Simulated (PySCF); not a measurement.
# CdCl⁺: the SCF solver's settings

The same problem is solved with other solver options, one edit a run.

Program: PySCF 2.14.0. Level of theory: method and basis as typed in the scripts. These are calculated values, not measurements.

3 further runs of the same task are left out: 1 for a known fault of the program, 2 that didn't finish.

### Step 1. Where the work starts

CdCl⁺: 2 atoms, charge 1, spin multiplicity 1.

Bond lengths: Cd1–Cl2 2.412 Å.

### Step 2. The base run

Input file input.py:

```python
from pyscf import gto, scf, mp

mol = gto.M(
    atom='Cd 0 0 0; Cl 0 0 2.412',
    basis='def2-svp',
    ecp={'Cd': 'def2-svp'},
    charge=1,
    spin=0,
    verbose=4,
)
mf = scf.RHF(mol)
mf.kernel()
mp.MP2(mf, frozen=5).kernel()
mf.dip_moment()
print('orbital energies (hartree):', mf.mo_energy[..., max(0, mol.nelec[1]-3):mol.nelec[0]+3].round(4))
```

Launch:

```
OMP_NUM_THREADS=1 python input.py
```

Its log is not repeated here.

In short: E(SCF) = -625.924113 Eh, 10 cycles, E(MP2) − E(SCF) = -0.46538 Eh.

The bond length is a typed value, not an optimised one. The dipole of an ion depends on the origin.

### Step 3. Second-order solver on

Variant 1 changes second-order solver: off → on.

input.py, as its differences from that of step 2:

```diff
@@ -11,2 +11,3 @@
 mf = scf.RHF(mol)
+mf = mf.newton()
 mf.kernel()
```

Launch:

```
OMP_NUM_THREADS=1 python input.py
```

Output:

```text
PySCF version 2.14.0

[INPUT] verbose = 4
[INPUT] num. atoms = 2
[INPUT] num. electrons = 36
[INPUT] charge = 1
[INPUT] spin (= nelec alpha-beta = 2S) = 0
[INPUT] symmetry False subgroup None
[INPUT] Mole.unit = angstrom
[INPUT] Symbol           X                Y                Z      unit          X                Y                Z       unit  Magmom
[INPUT]  1 Cd     0.000000000000   0.000000000000   0.000000000000 AA    0.000000000000   0.000000000000   0.000000000000 Bohr   0.0
[INPUT]  2 Cl     0.000000000000   0.000000000000   2.412000000000 AA    0.000000000000   0.000000000000   4.558019412451 Bohr   0.0

nuclear repulsion = 74.5938025343284
number of shells = 19
number of NR pGTOs = 93
number of NR cGTOs = 49
basis = def2-svp
ecp = {'Cd': 'def2-svp'}

******** <class 'pyscf.soscf.newton_ah.SecondOrderRHF'> ********
method = SecondOrderRHF
initial guess = minao
damping factor = 0
level_shift factor = 0
DIIS = <class 'pyscf.scf.diis.CDIIS'>
diis_start_cycle = 1
diis_space = 8
diis_damp = 0
SCF conv_tol = 1e-09
SCF conv_tol_grad = None
SCF max_cycles = 50
direct_scf = True
direct_scf_tol = 1e-13
******** <class 'pyscf.scf.hf.RHF'> Newton solver flags ********
SCF tol = 1e-09
conv_tol_grad = None
max. SCF cycles = 50
direct_scf = True
direct_scf_tol = 1e-13
max_cycle_inner = 12
max_stepsize = 0.05
ah_start_tol = 1e+09
ah_level_shift = 0
ah_conv_tol = 1e-12
ah_lindep = 1e-14
ah_start_cycle = 1
ah_max_cycle = 40
ah_grad_trust_region = 2.5
kf_interval = 4
kf_trust_region = 5
canonicalization = True
Set conv_tol_grad to 3.16228e-05
Initial guess from minao.
Initial guess E= -625.545285273368  |g|= 1.29749
macro= 0  E= -625.916771823627  delta_E= -0.371487  |g|= 0.74333  3 KF 13 JK
macro= 1  E= -625.92411310774  delta_E= -0.00734128  |g|= 3.82427e-05  4 KF 14 JK
macro= 2  E= -625.924113107744  delta_E= -3.75167e-12  |g|= 1.03185e-05  1 KF 2 JK
Canonicalize SCF orbitals
macro X = 3  E=-625.924113107744  |g|= 1.03185e-05  total 9 KF 33 JK
converged SCF energy = -625.924113107744

******** <class 'pyscf.mp.mp2.RMP2'> ********
nocc = 13, nmo = 44
frozen orbitals 5
E(RMP2) = -626.389491497806  E_corr = -0.465378390061671
E(SCS-RMP2) = -626.347732381745  E_corr = -0.423619274001074
E_corr(same-spin) = -0.15557860854569
E_corr(oppo-spin) = -0.309799781515981

WARN: System has nonzero charge 1; the dipole moment is origin-dependent.
Location of origin: [0. 0. 0.]

Dipole moment(X, Y, Z, Debye): -0.00000,  0.00000, -4.43393
orbital energies (hartree): [-0.6438 -0.6136 -0.6136 -0.2863 -0.1452 -0.1452]
```

Wall time 0.81 s (1 thread of Arm Neoverse V2, shared host).

Outcome: E(SCF) = -625.924113 Eh (no change), 3 macro-iterations, E(MP2) − E(SCF) = -0.46538 Eh.

### Step 4. Level shift 0.5 hartree

Variant 2 changes level shift: none → 0.5 hartree.

input.py, as its differences from that of step 2:

```diff
@@ -11,2 +11,3 @@
 mf = scf.RHF(mol)
+mf.level_shift = 0.5
 mf.kernel()
```

Launch:

```
OMP_NUM_THREADS=1 python input.py
```

Output:

```text
PySCF version 2.14.0

[INPUT] verbose = 4
[INPUT] num. atoms = 2
[INPUT] num. electrons = 36
[INPUT] charge = 1
[INPUT] spin (= nelec alpha-beta = 2S) = 0
[INPUT] symmetry False subgroup None
[INPUT] Mole.unit = angstrom
[INPUT] Symbol           X                Y                Z      unit          X                Y                Z       unit  Magmom
[INPUT]  1 Cd     0.000000000000   0.000000000000   0.000000000000 AA    0.000000000000   0.000000000000   0.000000000000 Bohr   0.0
[INPUT]  2 Cl     0.000000000000   0.000000000000   2.412000000000 AA    0.000000000000   0.000000000000   4.558019412451 Bohr   0.0

nuclear repulsion = 74.5938025343284
number of shells = 19
number of NR pGTOs = 93
number of NR cGTOs = 49
basis = def2-svp
ecp = {'Cd': 'def2-svp'}

******** <class 'pyscf.scf.hf.RHF'> ********
method = RHF
initial guess = minao
damping factor = 0
level_shift factor = 0.5
DIIS = <class 'pyscf.scf.diis.CDIIS'>
diis_start_cycle = 1
diis_space = 8
diis_damp = 0
SCF conv_tol = 1e-09
SCF conv_tol_grad = None
SCF max_cycles = 50
direct_scf = True
direct_scf_tol = 1e-13
Set gradient conv threshold to 3.16228e-05
Initial guess from minao.
init E= -611.533810224617
  HOMO = -0.67497819343858  LUMO = -0.516006933707523  gap/eV = 4.32583
cycle= 1 E= -625.698666198507  delta_E= -14.2  |g|=  1.2  |ddm|= 2.72
  HOMO = -0.619164220855353  LUMO = 0.213577412978552  gap/eV = 22.66005
cycle= 2 E= -625.894977737706  delta_E= -0.196  |g|= 0.193  |ddm|= 1.14
  HOMO = -0.641547479232601  LUMO = 0.21353280162657  gap/eV = 23.26792
cycle= 3 E= -625.909165452071  delta_E= -0.0142  |g|= 0.0906  |ddm|= 0.225
  HOMO = -0.642361358948447  LUMO = 0.215662580228908  gap/eV = 23.34802
cycle= 4 E= -625.916006408829  delta_E= -0.00684  |g|= 0.0612  |ddm|= 0.138
  HOMO = -0.625731480942777  LUMO = 0.214070186237549  gap/eV = 22.85217
cycle= 5 E= -625.920561567334  delta_E= -0.00456  |g|= 0.039  |ddm|= 0.134
  HOMO = -0.626854951506192  LUMO = 0.215341014456136  gap/eV = 22.91732
cycle= 6 E= -625.922376424372  delta_E= -0.00181  |g|= 0.0265  |ddm|= 0.0753
  HOMO = -0.613955421068109  LUMO = 0.214326067010809  gap/eV = 22.53869
cycle= 7 E= -625.923409591397  delta_E= -0.00103  |g|= 0.0206  |ddm|= 0.07
  HOMO = -0.613711542131054  LUMO = 0.213977578722407  gap/eV = 22.52257
cycle= 8 E= -625.923844040252  delta_E= -0.000434  |g|= 0.0138  |ddm|= 0.0444
  HOMO = -0.614058336354367  LUMO = 0.213841273673438  gap/eV = 22.52830
cycle= 9 E= -625.924014283703  delta_E= -0.00017  |g|= 0.00867  |ddm|= 0.0276
  HOMO = -0.613582812593956  LUMO = 0.213775890492997  gap/eV = 22.51358
cycle= 10 E= -625.924077737673  delta_E= -6.35e-05  |g|= 0.00537  |ddm|= 0.017
  HOMO = -0.613579059625491  LUMO = 0.21371178045225  gap/eV = 22.51173
cycle= 11 E= -625.92410064224  delta_E= -2.29e-05  |g|= 0.00329  |ddm|= 0.00986
  HOMO = -0.613630654487258  LUMO = 0.213694168641275  gap/eV = 22.51266
cycle= 12 E= -625.924108899343  delta_E= -8.26e-06  |g|= 0.00189  |ddm|= 0.00573
  HOMO = -0.613637504743633  LUMO = 0.213688186235515  gap/eV = 22.51268
cycle= 13 E= -625.924111683942  delta_E= -2.78e-06  |g|= 0.0011  |ddm|= 0.00327
  HOMO = -0.613615071225023  LUMO = 0.213688762916242  gap/eV = 22.51208
cycle= 14 E= -625.92411262617  delta_E= -9.42e-07  |g|= 0.000643  |ddm|= 0.00186
  HOMO = -0.61360927565828  LUMO = 0.213690616064575  gap/eV = 22.51198
cycle= 15 E= -625.924112944705  delta_E= -3.19e-07  |g|= 0.00038  |ddm|= 0.00107
  HOMO = -0.613604879342567  LUMO = 0.213693485503974  gap/eV = 22.51194
cycle= 16 E= -625.924113052638  delta_E= -1.08e-07  |g|= 0.000224  |ddm|= 0.000611
  HOMO = -0.613602289953453  LUMO = 0.213692384474676  gap/eV = 22.51183
cycle= 17 E= -625.92411308931  delta_E= -3.67e-08  |g|= 0.000132  |ddm|= 0.00036
  HOMO = -0.613602334525425  LUMO = 0.213692112272305  gap/eV = 22.51183
cycle= 18 E= -625.924113101631  delta_E= -1.23e-08  |g|= 7.72e-05  |ddm|= 0.000205
  HOMO = -0.613600769376484  LUMO = 0.213691959879981  gap/eV = 22.51178
cycle= 19 E= -625.924113105721  delta_E= -4.09e-09  |g|= 4.52e-05  |ddm|= 0.000118
  HOMO = -0.61360093928464  LUMO = 0.213691927083559  gap/eV = 22.51179
cycle= 20 E= -625.924113107089  delta_E= -1.37e-09  |g|= 2.63e-05  |ddm|= 6.73e-05
  HOMO = -0.613601143826798  LUMO = 0.213691899024347  gap/eV = 22.51179
cycle= 21 E= -625.924113107538  delta_E= -4.49e-10  |g|= 1.52e-05  |ddm|= 3.79e-05
  HOMO = -0.613607781452811  LUMO = -0.286307131079894  gap/eV = 8.90630
Extra cycle  E= -625.924113107722  delta_E= -1.84e-10  |g|= 1.08e-05  |ddm|= 4.23e-05
converged SCF energy = -625.924113107722

******** <class 'pyscf.mp.mp2.RMP2'> ********
nocc = 13, nmo = 44
frozen orbitals 5
E(RMP2) = -626.389491896757  E_corr = -0.465378789034806
E(SCS-RMP2) = -626.347732768715  E_corr = -0.423619660993022
E_corr(same-spin) = -0.15557871444086
E_corr(oppo-spin) = -0.309800074593946

WARN: System has nonzero charge 1; the dipole moment is origin-dependent.
Location of origin: [0. 0. 0.]

Dipole moment(X, Y, Z, Debye):  0.00000,  0.00000, -4.43389
orbital energies (hartree): [-0.6438 -0.6136 -0.6136 -0.2863 -0.1452 -0.1452]
```

Run time: 0.86 s. Hardware: 1 thread of Arm Neoverse V2, shared host.

Result: E(SCF) = -625.924113 Eh (no change), 21 cycles, E(MP2) − E(SCF) = -0.46538 Eh.

### Step 5. Initial guess hcore

Variant 3 changes initial guess: minao → hcore.

input.py, as its differences from that of step 2:

```diff
@@ -11,2 +11,3 @@
 mf = scf.RHF(mol)
+mf.init_guess = 'hcore'
 mf.kernel()
```

Launch:

```
OMP_NUM_THREADS=1 python input.py
```

Output:

```text
PySCF version 2.14.0

[INPUT] verbose = 4
[INPUT] num. atoms = 2
[INPUT] num. electrons = 36
[INPUT] charge = 1
[INPUT] spin (= nelec alpha-beta = 2S) = 0
[INPUT] symmetry False subgroup None
[INPUT] Mole.unit = angstrom
[INPUT] Symbol           X                Y                Z      unit          X                Y                Z       unit  Magmom
[INPUT]  1 Cd     0.000000000000   0.000000000000   0.000000000000 AA    0.000000000000   0.000000000000   0.000000000000 Bohr   0.0
[INPUT]  2 Cl     0.000000000000   0.000000000000   2.412000000000 AA    0.000000000000   0.000000000000   4.558019412451 Bohr   0.0

nuclear repulsion = 74.5938025343284
number of shells = 19
number of NR pGTOs = 93
number of NR cGTOs = 49
basis = def2-svp
ecp = {'Cd': 'def2-svp'}

******** <class 'pyscf.scf.hf.RHF'> ********
method = RHF
initial guess = hcore
damping factor = 0
level_shift factor = 0
DIIS = <class 'pyscf.scf.diis.CDIIS'>
diis_start_cycle = 1
diis_space = 8
diis_damp = 0
SCF conv_tol = 1e-09
SCF conv_tol_grad = None
SCF max_cycles = 50
direct_scf = True
direct_scf_tol = 1e-13
Set gradient conv threshold to 3.16228e-05
Initial guess from hcore.
  HOMO = -16.6969379712521  LUMO = -15.1091998903309  gap/eV = 43.20455
init E= -617.059318057893
  HOMO = -0.162809984345631  LUMO = -0.0537868176972609  gap/eV = 2.96667
cycle= 1 E= -618.457333746189  delta_E= -1.4  |g|= 3.49  |ddm|= 12.5
  HOMO = -1.10903774402716  LUMO = -0.966534156814942  gap/eV = 3.87772
cycle= 2 E= -568.612241523224  delta_E= 49.8  |g|= 11.5  |ddm|= 7.97
  HOMO = -1.41863351211775  LUMO = -0.769227381542386  gap/eV = 17.67124
cycle= 3 E= -624.691262798481  delta_E= -56.1  |g|= 2.35  |ddm|= 6.07
  HOMO = -0.862278496911994  LUMO = -0.294313518670982  gap/eV = 15.45511
cycle= 4 E= -625.586747041914  delta_E= -0.895  |g|= 1.02  |ddm|= 1.69
  HOMO = -0.644180224451467  LUMO = -0.301725836882106  gap/eV = 9.31866
cycle= 5 E= -625.863634175739  delta_E= -0.277  |g|= 0.359  |ddm|= 0.947
  HOMO = -0.580519024089754  LUMO = -0.314471744187522  gap/eV = 7.23952
cycle= 6 E= -625.91997327459  delta_E= -0.0563  |g|= 0.0684  |ddm|= 0.643
  HOMO = -0.597768711310381  LUMO = -0.291276322919103  gap/eV = 8.34008
cycle= 7 E= -625.923348356979  delta_E= -0.00338  |g|= 0.0242  |ddm|= 0.159
  HOMO = -0.610667881110101  LUMO = -0.287653159112025  gap/eV = 8.78968
cycle= 8 E= -625.92397224261  delta_E= -0.000624  |g|= 0.00903  |ddm|= 0.0748
  HOMO = -0.611751948788915  LUMO = -0.286436654094238  gap/eV = 8.85228
cycle= 9 E= -625.924096603807  delta_E= -0.000124  |g|= 0.00462  |ddm|= 0.0415
  HOMO = -0.613482023124827  LUMO = -0.286453350902661  gap/eV = 8.89890
cycle= 10 E= -625.924112696761  delta_E= -1.61e-05  |g|= 0.000532  |ddm|= 0.0117
  HOMO = -0.613581660859219  LUMO = -0.286300402769761  gap/eV = 8.90578
cycle= 11 E= -625.924113101277  delta_E= -4.05e-07  |g|= 9.67e-05  |ddm|= 0.00304
  HOMO = -0.613599103342751  LUMO = -0.286309131644373  gap/eV = 8.90601
cycle= 12 E= -625.924113107544  delta_E= -6.27e-09  |g|= 1.75e-05  |ddm|= 0.000293
  HOMO = -0.613602041629799  LUMO = -0.286307874844844  gap/eV = 8.90613
cycle= 13 E= -625.924113107754  delta_E= -2.1e-10  |g|= 3.9e-06  |ddm|= 5.58e-05
  HOMO = -0.613601374815607  LUMO = -0.286307940193105  gap/eV = 8.90611
Extra cycle  E= -625.924113107765  delta_E= -1.05e-11  |g|= 1.56e-06  |ddm|= 7.98e-06
converged SCF energy = -625.924113107765

******** <class 'pyscf.mp.mp2.RMP2'> ********
nocc = 13, nmo = 44
frozen orbitals 5
E(RMP2) = -626.389491472932  E_corr = -0.46537836516795
E(SCS-RMP2) = -626.34773236404  E_corr = -0.42361925627587
E_corr(same-spin) = -0.15557859452962
E_corr(oppo-spin) = -0.309799770638331

WARN: System has nonzero charge 1; the dipole moment is origin-dependent.
Location of origin: [0. 0. 0.]

Dipole moment(X, Y, Z, Debye):  0.00000,  0.00000, -4.43390
orbital energies (hartree): [-0.6438 -0.6136 -0.6136 -0.2863 -0.1452 -0.1452]
```

Wall time 0.85 s (1 thread of Arm Neoverse V2, shared host).

Result: E(SCF) = -625.924113 Eh (no change), 13 cycles, E(MP2) − E(SCF) = -0.46538 Eh.

### Step 6. Comparison

```tsv
run	E(SCF) (hartree)	from base (eV)	cycles	gap (eV)	after the SCF
base	-625.924113	0	10	8.91	MP2 correlation -12.664 eV, core frozen
second-order solver on	-625.924113	0.0000	3 macro	8.91	MP2 correlation -12.664 eV, core frozen
level shift 0.5 hartree	-625.924113	0.0000	21	8.91	MP2 correlation -12.664 eV, core frozen
initial guess hcore	-625.924113	0.0000	13	8.91	MP2 correlation -12.664 eV, core frozen
```

Wall time on 1 thread of Arm Neoverse V2, shared host, start-up included: base 0.81 s; second-order solver on 0.81 s; level shift 0.5 hartree 0.86 s; initial guess hcore 0.85 s.

Distance from each run's final energy (log10 hartree) by cycle:

```tsv
run	cycle 1	cycle 2	cycle 3	cycle 5	cycle 8	cycle 12
base	-0.4	-1.0	-2.5	-4.0	-8.6	done
second-order solver on	-2.1	< -11	< -11	done	done	done
level shift 0.5 hartree	-0.6	-1.5	-1.8	-2.4	-3.6	-5.4
initial guess hcore	0.9	1.8	0.1	-1.2	-3.9	-9.7
```

In words: The SCF energy stays the same, to the digits that matter, with second-order solver on or level shift 0.5 hartree or initial guess hcore. The base needs 10 cycles and the run with level shift 0.5 hartree needs 21.
